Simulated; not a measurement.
# Zn4Re3: what a guessed cell relaxes into, part 2 of 2

The task: take a trial cell of Zn4Re3 to zero force and stress.

DFT PBE, scalar-relativistic, plane waves, PAW. Earlier steps stand in the parts before.

## Step 4: Spin check on a coarse mesh

File input.yaml:

```yaml
crystal:
  lattice:
    - [-3.0156434262, 3.0156434262, 3.0156434262]
    - [3.0156434262, -3.0156434262, 3.0156434262]
    - [3.0156434262, 3.0156434262, -3.0156434262]
  atoms:
    - { symbol: Zn, position: [0.5, 0.5, 0.5] }
    - { symbol: Zn, position: [0.0, 0.0, 0.5] }
    - { symbol: Zn, position: [0.0, 0.5, 0.0] }
    - { symbol: Zn, position: [0.5, 0.0, 0.0] }
    - { symbol: Re, position: [0.0, 0.5, 0.5], spin: 1.0 }
    - { symbol: Re, position: [0.5, 0.0, 0.5], spin: 1.0 }
    - { symbol: Re, position: [0.5, 0.5, 0.0], spin: 1.0 }
basis:
  ecutwfc: 420
kpoints:
  mp_grid: { grid: [4, 4, 4] }
hamiltonian:
  xc: pbe
scf:
  occupations: { method: gaussian, width: 0.1 }
  lower_state_search: "off"
output:
  forces: true
  stress: true
  eigenvalues: true
  populations: true
magnetization:
  spin_polarized: true
```

The run is started by

```sh
dft run input.yaml --threads 1 --pin off --max-ram 2560MiB --backend cpu --events-out ev --progress --plain --runs-dir out
```

The program printed, shortened:

```text
[...]
SCF converged after 19 iterations
Magnetization: 0.0000 μB (46.5000 up, 46.5000 down)
Absolute magnetization: 0.0000 μB (∫|ρ↑−ρ↓|, with the PAW one-centre terms)
Spin contamination: 0.0000 ħ² per cell (⟨S²⟩ above its minimum at these occupations)
[...]
Free energy (F): -45875.900448 eV
[...]
E sigma→0 (E₀):  -45875.883655 eV
Entropy (-TS):   -0.033585 eV (-4.798 meV/atom)
Fermi energy:    15.127956 eV
[...]
--- Forces (eV/Å), atoms counted from 1 ---
  atom   1  Zn     0.00000000     0.00000000     0.00000000
  atom   2  Zn     0.00000000     0.00000000    -0.00000000
  atom   3  Zn     0.00000000    -0.00000000     0.00000000
  atom   4  Zn     0.00000000    -0.00000000    -0.00000000
  atom   5  Re     0.00000000    -0.00000000    -0.00000000
  atom   6  Re     0.00000000    -0.00000000     0.00000000
  atom   7  Re     0.00000000    -0.00000000     0.00000000
[...]
--- Stress (GPa, compression-positive) ---
       -0.183827      -0.000000      -0.000000
       -0.000000      -0.183827       0.000000
       -0.000000       0.000000      -0.183827
  P = ⅓ Tr σ = -0.1838 GPa (-1.838 kbar)
--- Band table (eV; the first three rows and the last of 16) ---
[...]
--- Löwdin populations: 7 sites ---
  site symbol       q [e]    m [muB]
     0     Zn     11.0266    -0.0000
     1     Zn     11.0266    -0.0000
     2     Zn     11.0266    -0.0000
     3     Zn     11.0266    -0.0000
     4     Re     15.6671     0.0000
     5     Re     15.6671     0.0000
     6     Re     15.6671     0.0000
  spilling = 0.020348 (of n_electrons = 93.000000)
```

Wall time 8.9 s (1 thread of Intel Xeon at 2.80GHz (Skylake/Cascade Lake), shared host); peak memory 0.49 GiB.

By site:

```
atom  Löwdin electrons
 Zn1             11.03
 Zn2             11.03
 Zn3             11.03
 Zn4             11.03
 Re5             15.67
 Re6             15.67
 Re7             15.67
```

The Löwdin counts miss 1.89 of the 93 electrons, which the atomic orbitals do not span, so they are no charges.

The same cell is solved with trial moments on Re. The largest site moment that stays is 0.00 μB and the cell's total 0.00 μB. The workflow keeps spin only above 0.25 μB on a site, so the next run goes without spin.

## Step 5: Final relaxation

The end of the coarse run is made exact in the group found at a tolerance of 0.06 Å and reduced to its primitive cell.

File input.yaml:

```yaml
crystal:
  lattice:
    - [-3.0156434262, 3.0156434262, 3.0156434262]
    - [3.0156434262, -3.0156434262, 3.0156434262]
    - [3.0156434262, 3.0156434262, -3.0156434262]
  atoms:
    - { symbol: Zn, position: [0.5, 0.5, 0.5] }
    - { symbol: Zn, position: [0.0, 0.0, 0.5] }
    - { symbol: Zn, position: [0.0, 0.5, 0.0] }
    - { symbol: Zn, position: [0.5, 0.0, 0.0] }
    - { symbol: Re, position: [0.0, 0.5, 0.5] }
    - { symbol: Re, position: [0.5, 0.0, 0.5] }
    - { symbol: Re, position: [0.5, 0.5, 0.0] }
basis:
  ecutwfc: 420
kpoints:
  mp_grid: { grid: [10, 10, 10] }
hamiltonian:
  xc: pbe
scf:
  occupations: { method: gaussian, width: 0.1 }
output:
  forces: true
  stress: true
  eigenvalues: true
relax:
  adjacent_minimum: "off"
  f_tol: 0.01
  max_steps: 80
  cell: { stress_tol: 0.05 }
```

The run is started by

```sh
dft run input.yaml --threads 1 --pin off --max-ram 2560MiB --backend cpu --events-out ev --progress --plain --runs-dir out
```

The program printed:

```text
Warning: RAYON_NUM_THREADS=1 ignored (pool sized by the plan → 1); use --threads N
[... 9 set-up lines as earlier in the session ...]
Crystal: 7 atoms, lattice volume = 109.698 Å³
Basis set: ecut = 420 eV, 2123 PW (Γ), exchange–correlation on 72×72×72 points (8 copies of the dense FFT grid, shifted against one another)
Bands: 56, of which v1, the nominal top of the filled ones, is band 47 counted from 1 (46 counted from 0)
[... 1 set-up line as earlier in the session ...]
Space group: Im-3m (ITA 229), of the structure as read, at distance tolerance 4.8e-5 Å
k-points: 47 of 1000
[... 8 set-up lines as earlier in the session ...]
SCF iter   1: F=—  HF=-45875.950911 eV  |F-HF|=—  |Δ(HF+E_count)|=         —  Δρ=1.19e-2  dr2=8.27e-2  ethr=1.77e-3  ⟨swp⟩=6.2  Hψ=9331  notcnv=0  defer=8
preconditioner: auto → LDOS  [metal: Δε(μ)=0.012 eV  Ē_g=7.983 eV  σ=0.100 eV  W_gap=0.07  n_scr=42 (ndim 8)  ℏωp=29.4 eV  f_vac=0.021  D(μ)=5.14/eV (n_scr^D=42)  β→1.0]
SCF iter   2: F=—  HF=-45875.943369 eV  |F-HF|=—  |Δ(HF+E_count)|=   7.54e-3  Δρ=6.07e-3  dr2=3.22e-2  ethr=8.89e-5  ⟨swp⟩=2.0  Hψ=5163  notcnv=0  defer=91
SCF iter   3: F=—  HF=-45875.934723 eV  |F-HF|=—  |Δ(HF+E_count)|=   8.65e-3  Δρ=2.25e-3  dr2=3.42e-3  ethr=3.47e-5  ⟨swp⟩=2.0  Hψ=4319  notcnv=0  defer=91
SCF iter   4: F=—  HF=-45875.933374 eV  |F-HF|=—  |Δ(HF+E_count)|=   1.35e-3  Δρ=5.78e-4  dr2=2.47e-4  ethr=3.67e-6  ⟨swp⟩=2.0  Hψ=3980  notcnv=0  defer=74
SCF iter   5: F=—  HF=-45875.933310 eV  |F-HF|=—  |Δ(HF+E_count)|=   6.36e-5  Δρ=1.09e-4  dr2=8.79e-6  ethr=2.65e-7  ⟨swp⟩=2.0  Hψ=4196  notcnv=0  defer=51
SCF iter   6: F=—  HF=-45875.933336 eV  |F-HF|=—  |Δ(HF+E_count)|=   2.61e-5  Δρ=2.30e-5  dr2=5.80e-7  ethr=9.45e-9  ⟨swp⟩=2.0  Hψ=3822  notcnv=0  defer=48
SCF iter   7: F=-45875.933337 eV  HF=-45875.933337 eV  |F-HF|=1.89e-10  |Δ(HF+E_count)|=   2.02e-7  Δρ=3.56e-6  dr2=1.27e-8  ethr=1.08e-10  ⟨swp⟩=10.0  Hψ=11845  notcnv=0
SCF 1 converged in 7 iterations: F = -45875.933337 eV  dr2 = 1.27e-8
relax step   1: F+E_penalty+E_count = -45875.93333657 eV  Δ(F+E_penalty+E_count) = +0.000e0 eV  max|allowed force component| = 2.423e-29 eV/Å  Δτ_max = 0.0000 Å  P = -0.474 GPa  Ω = 109.698 Å³  (7 SCF iters, dr2 threshold 1.00e-7 eV, accepted)
Crystal: 7 atoms, lattice volume = 109.235 Å³
[... 2 set-up lines as earlier in the session ...]
iter 1 solved again at ethr=2.54e-7 eV; its pass at ethr=3.10e-3 eV (dr2=2.36e-4 eV) is discarded
SCF iter   1: F=—  HF=-45875.934106 eV  |F-HF|=—  |Δ(HF+E_count)|=         —  Δρ=5.60e-4  dr2=2.75e-4  ethr=2.54e-7  ⟨swp⟩=2.0  Hψ=10623  notcnv=0
preconditioner: auto → LDOS  [metal: Δε(μ)=0.010 eV  Ē_g=7.949 eV  σ=0.100 eV  W_gap=0.06  n_scr=42 (ndim 8)  ℏωp=29.5 eV  f_vac=0.022  D(μ)=5.33/eV (n_scr^D=54)  β→1.0]
SCF iter   2: F=—  HF=-45875.934177 eV  |F-HF|=—  |Δ(HF+E_count)|=   7.09e-5  Δρ=6.99e-4  dr2=2.95e-4  ethr=2.54e-7  ⟨swp⟩=2.0  Hψ=4252  notcnv=0
SCF iter   3: F=—  HF=-45875.934070 eV  |F-HF|=—  |Δ(HF+E_count)|=   1.07e-4  Δρ=2.26e-4  dr2=3.07e-5  ethr=2.54e-7  ⟨swp⟩=2.0  Hψ=4175  notcnv=0
SCF iter   4: F=—  HF=-45875.934053 eV  |F-HF|=—  |Δ(HF+E_count)|=   1.70e-5  Δρ=3.98e-5  dr2=1.01e-6  ethr=3.30e-8  ⟨swp⟩=2.0  Hψ=3744  notcnv=0
SCF iter   5: F=-45875.934052 eV  HF=-45875.934052 eV  |F-HF|=1.29e-8  |Δ(HF+E_count)|=   5.49e-7  Δρ=4.80e-6  dr2=1.29e-8  ethr=6.05e-10  ⟨swp⟩=5.8  Hψ=10430  notcnv=0
SCF 2 converged in 5 iterations: F = -45875.934052 eV  dr2 = 1.29e-8
relax step   2: F+E_penalty+E_count = -45875.93405225 eV  Δ(F+E_penalty+E_count) = -7.157e-4 eV  max|allowed force component| = 6.266e-29 eV/Å  Δτ_max = 0.0000 Å  P = +0.260 GPa  Ω = 109.235 Å³  energy of the carried Pulay correction = +4.006e-4 eV  (5 SCF iters, dr2 threshold 5.62e-7 eV, accepted)
Crystal: 7 atoms, lattice volume = 109.398 Å³
iter 1 solved again at ethr=3.13e-8 eV; its pass at ethr=3.10e-3 eV (dr2=2.91e-5 eV) is discarded
SCF iter   1: F=—  HF=-45875.934028 eV  |F-HF|=—  |Δ(HF+E_count)|=         —  Δρ=1.97e-4  dr2=3.44e-5  ethr=3.13e-8  ⟨swp⟩=2.0  Hψ=10541  notcnv=0
preconditioner: auto → LDOS  [metal: Δε(μ)=0.009 eV  Ē_g=7.949 eV  σ=0.100 eV  W_gap=0.05  n_scr=42 (ndim 8)  ℏωp=29.5 eV  f_vac=0.022  D(μ)=5.34/eV (n_scr^D=54)  β→1.0]
SCF iter   2: F=—  HF=-45875.934057 eV  |F-HF|=—  |Δ(HF+E_count)|=   2.85e-5  Δρ=2.39e-4  dr2=3.49e-5  ethr=3.13e-8  ⟨swp⟩=2.0  Hψ=4252  notcnv=0
SCF iter   3: F=—  HF=-45875.934045 eV  |F-HF|=—  |Δ(HF+E_count)|=   1.23e-5  Δρ=8.30e-5  dr2=4.13e-6  ethr=3.13e-8  ⟨swp⟩=2.0  Hψ=4174  notcnv=0
SCF iter   4: F=—  HF=-45875.934042 eV  |F-HF|=—  |Δ(HF+E_count)|=   2.26e-6  Δρ=1.57e-5  dr2=1.56e-7  ethr=1.81e-10  ⟨swp⟩=4.0  Hψ=11643  notcnv=0
SCF iter   5: F=-45875.934042 eV  HF=-45875.934042 eV  |F-HF|=2.33e-9  |Δ(HF+E_count)|=   8.33e-8  Δρ=1.86e-6  dr2=1.91e-9  ethr=1.67e-10  ⟨swp⟩=4.2  Hψ=8778  notcnv=0
SCF 3 converged in 5 iterations: F = -45875.934042 eV  dr2 = 1.91e-9
relax step   3: F+E_penalty+E_count = -45875.93404229 eV  Δ(F+E_penalty+E_count) = +9.955e-6 eV  max|allowed force component| = 6.255e-29 eV/Å  Δτ_max = 0.0000 Å  P = -0.001 GPa  Ω = 109.398 Å³  energy of the carried Pulay correction = +2.591e-4 eV  (5 SCF iters, dr2 threshold 1.68e-7 eV, accepted)
[... 1 set-up line as earlier in the session ...]
iter 1 solved again at ethr=2.74e-7 eV; its pass at ethr=3.10e-3 eV (dr2=2.55e-4 eV) is discarded
SCF iter   1: F=—  HF=-45875.933776 eV  |F-HF|=—  |Δ(HF+E_count)|=         —  Δρ=7.39e-6  dr2=9.44e-9  ethr=2.74e-7  ⟨swp⟩=3.4  Hψ=16326  notcnv=0
eigensolver tolerance schedule: the retry pair's looser diagonalisation over-reported the residual by 27014.38 of it (diagonalisation noise at an unbounded share of the residual, at the tolerance the schedule requests for it); recorded, not acted on — ethr = c·dr2/N_el stays at c = 1.0e-1
preconditioner: auto → LDOS  [metal: Δε(μ)=0.009 eV  Ē_g=7.947 eV  σ=0.100 eV  W_gap=0.05  n_scr=42 (ndim 8)  ℏωp=29.5 eV  f_vac=0.022  D(μ)=5.34/eV (n_scr^D=54)  β→1.0]
SCF iter   2: F=—  HF=-45875.933800 eV  |F-HF|=—  |Δ(HF+E_count)|=   2.49e-5  Δρ=1.35e-5  dr2=1.19e-7  ethr=1.02e-11  ⟨swp⟩=4.0  Hψ=7666  notcnv=0
SCF iter   3: F=—  HF=-45875.933800 eV  |F-HF|=—  |Δ(HF+E_count)|=   4.61e-8  Δρ=6.16e-6  dr2=2.22e-8  ethr=1.02e-11  ⟨swp⟩=3.0  Hψ=5200  notcnv=0
SCF iter   4: F=—  HF=-45875.933800 eV  |F-HF|=—  |Δ(HF+E_count)|=   1.01e-8  Δρ=8.00e-7  dr2=3.67e-10  ethr=1.02e-11  ⟨swp⟩=2.0  Hψ=4238  notcnv=0
SCF iter   5: F=-45875.933800 eV  HF=-45875.933800 eV  |F-HF|=2.91e-11  |Δ(HF+E_count)|=  1.24e-10  Δρ=1.52e-7  dr2=2.18e-11  ethr=1.00e-12  ⟨swp⟩=4.3  Hψ=11502  notcnv=0
SCF 4 converged in 5 iterations: F = -45875.933800 eV  dr2 = 2.18e-11
relax step   4: F+E_penalty+E_count = -45875.93380043 eV  Δ(F+E_penalty+E_count) = +2.419e-4 eV  max|allowed force component| = 2.449e-29 eV/Å  Δτ_max = 0.0000 Å  P = -0.002 GPa  Ω = 109.398 Å³  stress off target by 1.51e-3 GPa  SCF on the basis re-selected at this cell (its energy is not comparable with the rows above)  (5 SCF iters)
basis re-selected at this cell: Δ(F+E_penalty+E_count) = +2.419e-4 eV, ΔP = -0.000 GPa vs the last step (what re-selecting the basis moved, of the pressure what is left beyond the Pulay correction that the steps carried, after the strain that the cell walked since its last selection, with what the two solves' SCF thresholds leave and, on support functions, any second-order correction that the steps lacked; it is no measure of the basis error at this ecutwfc). This SCF's stress stands 1.51e-3 GPa from its target on what of the cell is left free (relax.cell.stress_tol is 5.00e-2 GPa) and its largest allowed force component is 2.45e-29 eV/Å (relax.f_tol is 1.00e-2 eV/Å): within both
SCF converged after 5 iterations
Free energy (F): -45875.933800 eV
Harris-Foulkes:  -45875.933800 eV  (|F-HF|=2.91e-11)
Internal energy: -45875.907080 eV  (E = F + TS)
E sigma→0 (E₀):  -45875.920440 eV
Entropy (-TS):   -0.026720 eV (-3.817 meV/atom)
Fermi energy:    15.174616 eV
--- Per-component energies (eV) ---
  E_band       = -181.449682
  E_kinetic    = 2141.684705
  E_local      = -9331.954326  (includes V_loc(G=0)·N_el)
  E_nonlocal   = 2584.752229
  E_hartree    = 3760.850369
  E_xc         = -1761.107244
  E_vxc        = -1120.913587  (∫ρ·V_xc dr)
  E_paw        = -33265.600306  (= ΣΔE_a)
  E_vpaw       = -1976.717469  (= ΣTr[D̂ρ^β])
  E_aug_tail   = -0.001496  (compensation charges beyond the density's cutoff)
  E_ewald      = -10004.531010
  E_smearing   = -0.026720  (= −TS)
  E_closure    = 0.000000  (closes the sum)
  Σ components = -45875.933800   (vs F -45875.933800, Δ=0.00e0)
--- Forces (eV/Å), atoms counted from 1 ---
  atom   1  Zn     0.00000000    -0.00000000     0.00000000
  atom   2  Zn     0.00000000     0.00000000    -0.00000000
  atom   3  Zn     0.00000000    -0.00000000     0.00000000
  atom   4  Zn     0.00000000    -0.00000000     0.00000000
  atom   5  Re    -0.00000000    -0.00000000    -0.00000000
  atom   6  Re     0.00000000    -0.00000000     0.00000000
  atom   7  Re     0.00000000    -0.00000000     0.00000000
  max |Σ_I F_I| component: 1.42e-28 eV/Å
--- Stress (GPa, compression-positive) ---
       -0.001513      -0.000000      -0.000000
       -0.000000      -0.001513      -0.000000
       -0.000000      -0.000000      -0.001513
  P = ⅓ Tr σ = -0.0015 GPa (-0.015 kbar)
--- Band table (eV; the first three rows and the last of 47) ---
  k-point 0: bands = ["-64.4978", "-64.4804", "-64.4804", "-26.6210", "-26.6210", "-26.6210", "-26.3588", "-26.3588", "-26.3588", "-26.2032", "-26.2032", "-26.2032", "5.4169", "7.3020", "7.3020", "7.5182", "7.5182", "7.5182", "7.7411", "7.7411", "7.8938", "7.8938", "7.8938", "7.9041", "8.1232", "8.1232", "8.1232", "8.4128", "8.4128", "8.4128", "8.6586", "8.6586", "8.6586", "10.7604", "10.7604", "10.7604", "12.6634", "12.6634", "13.7065", "14.4402", "14.4402", "14.4402", "15.3249", "15.3249", "15.3249", "15.5173", "15.5173", "15.6244", "15.6244", "15.6244", "16.2712", "16.2712", "16.2712", "18.0716", "20.7953", "20.7953"]
  k-point 1: bands = ["-64.4975", "-64.4808", "-64.4804", "-26.6212", "-26.6149", "-26.6146", "-26.3656", "-26.3652", "-26.3587", "-26.2037", "-26.2035", "-26.2032", "5.5158", "7.3277", "7.3331", "7.5406", "7.5503", "7.5569", "7.7559", "7.7583", "7.9017", "7.9037", "7.9117", "7.9261", "8.1237", "8.1240", "8.1366", "8.4047", "8.4106", "8.4118", "8.6315", "8.6446", "8.6457", "10.7296", "10.7308", "10.7806", "12.5799", "12.6524", "13.6265", "14.0805", "14.1199", "14.1698", "14.7312", "14.8928", "15.0172", "15.6485", "15.7626", "15.7813", "15.8953", "16.3308", "16.3618", "16.3672", "16.4407", "18.1622", "20.9035", "20.9912"]
  k-point 2: bands = ["-64.4964", "-64.4819", "-64.4805", "-26.6216", "-26.5972", "-26.5960", "-26.3851", "-26.3838", "-26.3583", "-26.2048", "-26.2042", "-26.2032", "5.8037", "7.3920", "7.4197", "7.5988", "7.6391", "7.6653", "7.8003", "7.8032", "7.9288", "7.9317", "7.9610", "7.9894", "8.1239", "8.1263", "8.1734", "8.3810", "8.4039", "8.4088", "8.5536", "8.6037", "8.6059", "10.5763", "10.6555", "10.8459", "12.2977", "12.5308", "13.4209", "13.4736", "13.6037", "13.6323", "14.3767", "14.3811", "14.7911", "15.6273", "15.7243", "15.7313", "15.9602", "16.5304", "16.6515", "16.8774", "17.3115", "18.4456", "20.9841", "21.2603"]
  k-point 46: bands = ["-64.4919", "-64.4919", "-64.4748", "-26.6257", "-26.6257", "-26.6257", "-26.3579", "-26.3579", "-26.3579", "-26.2060", "-26.2060", "-26.2060", "7.8905", "7.8905", "7.8905", "7.9398", "7.9398", "7.9398", "8.0583", "8.0583", "8.0583", "8.2066", "8.2066", "8.2066", "8.3136", "8.3136", "8.3136", "8.3724", "8.3724", "8.5201", "8.6708", "8.6708", "8.9888", "8.9888", "10.8977", "10.9607", "10.9607", "10.9607", "11.2915", "11.2915", "11.2915", "12.1752", "14.0943", "14.0943", "14.0943", "14.7236", "14.7236", "15.6379", "15.6379", "15.6379", "18.0985", "18.3823", "18.3823", "19.2007", "22.0073", "22.0073"]
--- Relaxed structure (3 steps of the walk, 3 accepted, 1 SCFs on fresh bases) ---
  F+E_penalty+E_count = -45875.93380043 eV   max|allowed force component| = 2.449e-29 eV/Å   (the final SCF, on the basis selected at the relaxed cell)
  cell:  # Å, volume = 109.3984 Å³
    - [-3.012892357620821, 3.012892357620821, 3.012892357620821]
    - [3.012892357620821, -3.012892357620821, 3.012892357620821]
    - [3.012892357620821, 3.012892357620821, -3.012892357620821]
  atoms:
    - { symbol: Zn, position: [0.5, 0.5, 0.5] }
    - { symbol: Zn, position: [0.0, 0.0, 0.5] }
    - { symbol: Zn, position: [0.0, 0.5, 0.0] }
    - { symbol: Zn, position: [0.5, 0.0, 0.0] }
    - { symbol: Re, position: [3.2217435693866033e-37, 0.5, 0.5] }
    - { symbol: Re, position: [0.5, -1.3231480429018078e-36, 0.5] }
    - { symbol: Re, position: [0.5, 0.5, -4.90265705309601e-35] }
```

It took 46 s on 1 thread of Intel Xeon at 2.80GHz (Skylake/Cascade Lake), shared host; peak memory 0.6 GiB.

Relaxation path:

| step | E - E(step 1) (eV/cell) | largest force component (eV/Å) | pressure (GPa) | volume (Å³) |
| --- | --- | --- | --- | --- |
| 1 | 0.0000 | 0.0000 | -0.47 | 109.70 |
| 2 | -0.0007 | 0.0000 | 0.26 | 109.23 |
| 3 | -0.0007 | 0.0000 | 0.00 | 109.40 |
| 4 | -0.0005 | 0.0000 | 0.00 | 109.40 |

Step 1 is the start. Step 4 repeats the geometry before it on a plane-wave basis chosen anew for that cell, so its energy need not be comparable with the rows above.

Lengths and angles in the start's conventional setting:

|  | before | after | change |
| --- | --- | --- | --- |
| a (Å) | 6.031 | 6.026 | -0.1 % |
| b (Å) | 6.031 | 6.026 | -0.1 % |
| c (Å) | 6.031 | 6.026 | -0.1 % |
| volume (Å³/atom) | 15.67 | 15.63 | -0.3 % |
| shortest distance (Å) | 2.612 | 2.609 | -0.1 % |
| space group (0.01 Å) | Im-3m | Im-3m | same |

Forces and stress were held to the start's 48 operations: a distortion of lower symmetry was not tested.

## Step 6: A further run, with the input changed

File input.yaml:

```yaml
crystal:
  lattice:
    - [-3.0128923576, 3.0128923576, 3.0128923576]
    - [3.0128923576, -3.0128923576, 3.0128923576]
    - [3.0128923576, 3.0128923576, -3.0128923576]
  atoms:
    - { symbol: Zn, position: [0.5, 0.5, 0.5] }
    - { symbol: Zn, position: [0.0, 0.0, 0.5] }
    - { symbol: Zn, position: [0.0, 0.5, 0.0] }
    - { symbol: Zn, position: [0.5, 0.0, 0.0] }
    - { symbol: Re, position: [0.0, 0.5, 0.5] }
    - { symbol: Re, position: [0.5, 0.0, 0.5] }
    - { symbol: Re, position: [0.5, 0.5, 0.0] }
basis:
  ecutwfc: 420
kpoints:
  mp_grid: { grid: [10, 10, 10] }
hamiltonian:
  xc: pbe
scf:
  occupations: { method: gaussian, width: 0.1 }
  max_iter: 100
output:
  forces: true
  eigenvalues: true
  stress: true
magnetization:
  spin_polarized: true
  initial_magnetization: 15
```

The run is started by

```sh
dft run input.yaml --threads 1 --pin off --max-ram 2560MiB --backend cpu --events-out ev --progress --plain --runs-dir out
```

The program printed, shortened:

```text
Warning: RAYON_NUM_THREADS=1 ignored (pool sized by the plan → 1); use --threads N
[...]
[... 4 set-up lines as earlier in the session ...]
[...]
Crystal: 7 atoms, lattice volume = 109.398 Å³
Basis set: ecut = 420 eV, 2123 PW (Γ), exchange–correlation on 72×72×72 points (8 copies of the dense FFT grid, shifted against one another)
Bands: 65, of which v1, the nominal top of the filled ones, is band 47 counted from 1 (46 counted from 0)
[... 2 set-up lines as earlier in the session ...]
Magnetic group: BNS 229.140 (UNI 1642), of the structure as read, at distance tolerance 4.8e-5 Å
k-points: 47 of 1000
[...]
Starting moments: Σ|m| = 15 μB on 7 of 7 sites
[...]
WARN: the starting moments were not kept: the SCF closed with an absolute magnetisation of 1.7e-6 μB, where they sum to 15 μB in size (7 sites). That is at most 0.1 of that sum. Measured as dr2_m measures the in/out step, that magnetisation stands 2.3e-13 eV from none, at or under the [...]
SCF converged after 14 iterations
Magnetization: -0.0000 μB (46.5000 up, 46.5000 down)
Absolute magnetization: 0.0000 μB (∫|ρ↑−ρ↓|, with the PAW one-centre terms)
Spin contamination: 0.0000 ħ² per cell (⟨S²⟩ above its minimum at these occupations)
[...]
Free energy (F): -45875.933800 eV
[...]
E sigma→0 (E₀):  -45875.920440 eV
Entropy (-TS):   -0.026720 eV (-3.817 meV/atom)
Fermi energy:    15.174619 eV
[...]
--- Forces (eV/Å), atoms counted from 1 ---
  atom   1  Zn     0.00000000     0.00000000     0.00000000
  atom   2  Zn     0.00000000     0.00000000    -0.00000000
  atom   3  Zn     0.00000000    -0.00000000     0.00000000
  atom   4  Zn     0.00000000     0.00000000    -0.00000000
  atom   5  Re     0.00000000    -0.00000000     0.00000000
  atom   6  Re     0.00000000     0.00000000     0.00000000
  atom   7  Re     0.00000000    -0.00000000    -0.00000000
[...]
--- Stress (GPa, compression-positive) ---
       -0.001492       0.000000      -0.000000
       -0.000000      -0.001492       0.000000
        0.000000       0.000000      -0.001492
  P = ⅓ Tr σ = -0.0015 GPa (-0.015 kbar)
--- Band table (eV; the first three rows and the last of 94) ---
[...]
```

Wall time 41 s (1 thread of Intel Xeon at 2.80GHz (Skylake/Cascade Lake), shared host); peak memory 0.79 GiB.

## Step 7: A look at that input

This run ends as converged, with warnings (seeded moment not kept). Its log warns: «the starting moments were not kept: the SCF closed with an absolute magnetisation of 1.7e-6 μB, where they sum to 15 μB in size (7 sites) ...»

In the input, magnetization.spin_polarized is true; magnetization.initial_magnetization is 15. The risk: unrealistic starting moment. The run ends with a total moment of 0.00 μB. No harm here: the energy lies within 1 meV an atom of the sound run's.

To undo it: delete magnetization.spin_polarized and magnetization.initial_magnetization (the default then holds).

```
    run     ending  energy change  pressure (GPa)  gap (eV)  force (eV/Å)  cycles  time
 step 5  converged              0             0.0      0.00          0.00       -  46 s
altered  converged   0.0 meV/atom             0.0      0.00          0.00      14  41 s
```

With the changed spin polarisation the energy stays within 0.5 meV/atom: no moment survives, so both runs end on the same non-magnetic state.

## Step 8: Outcome

This closing draws on all 2 parts. Changes of volume or cell count from the first structure of part 1.

| quantity | value |
| --- | --- |
| symmetry at the end (tolerance 0.05 Å) | space group Im-3m (No. 229) |
| conventional cell | a = 6.026 Å, b = 6.026 Å, c = 6.026 Å, α = 90.00°, β = 90.00°, γ = 90.00° |
| volume | 15.63 Å³/atom |
| energy over the elements | +0.63 eV/atom |
| gap on the mesh | none (metal) |

**Reading.** The space group Im-3m (No. 229) is kept, and the volume per atom grows by 3.6 % from the first guess. With a positive formation energy it can't be a ground state. No finished test with a distortion of lower symmetry is shown, so the end may be a saddle point. The runs treat Re without spin-orbit coupling. Other magnetic orders were not searched.
